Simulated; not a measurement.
# Cs2NaYI6: the cost of one run

Computed with an electronic-structure code (DFT PBE, scalar-relativistic, plane waves, PAW, unless a step's input says otherwise).

## (1) The structure to begin with

Symmetry: Fm-3m, No. 225, cubic system. The conventional cell has a = 12.397 Å, b = 12.397 Å, c = 12.397 Å, α = 90.00°, β = 90.00°, γ = 90.00°. Around Cs (site symmetry -43m) lie 12 I at 4.38 Å. Na (site symmetry m-3m) has 6 I at 3.17 Å as nearest neighbours. Y (site symmetry m-3m) has 6 I at 3.03 Å as nearest neighbours. I (site symmetry 4mm) is surrounded by 1 Y at 3.03 Å and 1 Na at 3.17 Å and 4 Cs at 4.38 Å.

Structure file:

```
CELL_PARAMETERS angstrom
0.00000 6.19831 6.19831
6.19831 0.00000 6.19831
6.19831 6.19831 0.00000
ATOMIC_POSITIONS crystal
Cs 0.75000 0.75000 0.75000
Cs 0.25000 0.25000 0.25000
Na 0.50000 0.50000 0.50000
Y 0.00000 0.00000 0.00000
I 0.75579 0.24421 0.24421
I 0.24421 0.24421 0.75579
I 0.24421 0.75579 0.75579
I 0.24421 0.75579 0.24421
I 0.75579 0.24421 0.75579
I 0.75579 0.75579 0.24421
```

The structure comes from the Materials Project (structure only).

(A quick probe on a coarse mesh, which set the mesh and smearing, is not shown.)

## (3) The relaxation

Input file input.yaml:

```yaml
crystal:
  lattice:
    - [0.0, 6.198308, 6.198308]
    - [6.198308, 0.0, 6.198308]
    - [6.198308, 6.198308, 0.0]
  atoms:
    - { symbol: Cs, position: [0.75, 0.75, 0.75] }
    - { symbol: Cs, position: [0.25, 0.25, 0.25] }
    - { symbol: Na, position: [0.5, 0.5, 0.5] }
    - { symbol: "Y", position: [0.0, 0.0, 0.0] }
    - { symbol: I, position: [0.755788, 0.244212, 0.244212] }
    - { symbol: I, position: [0.244212, 0.244212, 0.755788] }
    - { symbol: I, position: [0.244212, 0.755788, 0.755788] }
    - { symbol: I, position: [0.244212, 0.755788, 0.244212] }
    - { symbol: I, position: [0.755788, 0.244212, 0.755788] }
    - { symbol: I, position: [0.755788, 0.755788, 0.244212] }
basis:
  ecutwfc: 420
kpoints:
  mp_grid: { grid: [4, 4, 4] }
hamiltonian:
  xc: pbe
scf:
  occupations: { method: gaussian, width: 0.02 }
output:
  forces: true
  stress: true
  eigenvalues: true
relax:
  adjacent_minimum: "off"
  f_tol: 0.005
  max_steps: 80
  cell: { stress_tol: 0.05 }
```

Started as:

```console
> dft run input.yaml --threads 2 --pin off --max-ram 5120MiB --backend cpu --events-out ev --progress --plain --runs-dir out
```

**Question.** How long does this run take on 2 threads of Arm Neoverse V2, shared host, and how much memory does it need?

About 31 s, with a peak of 0.97 GiB.
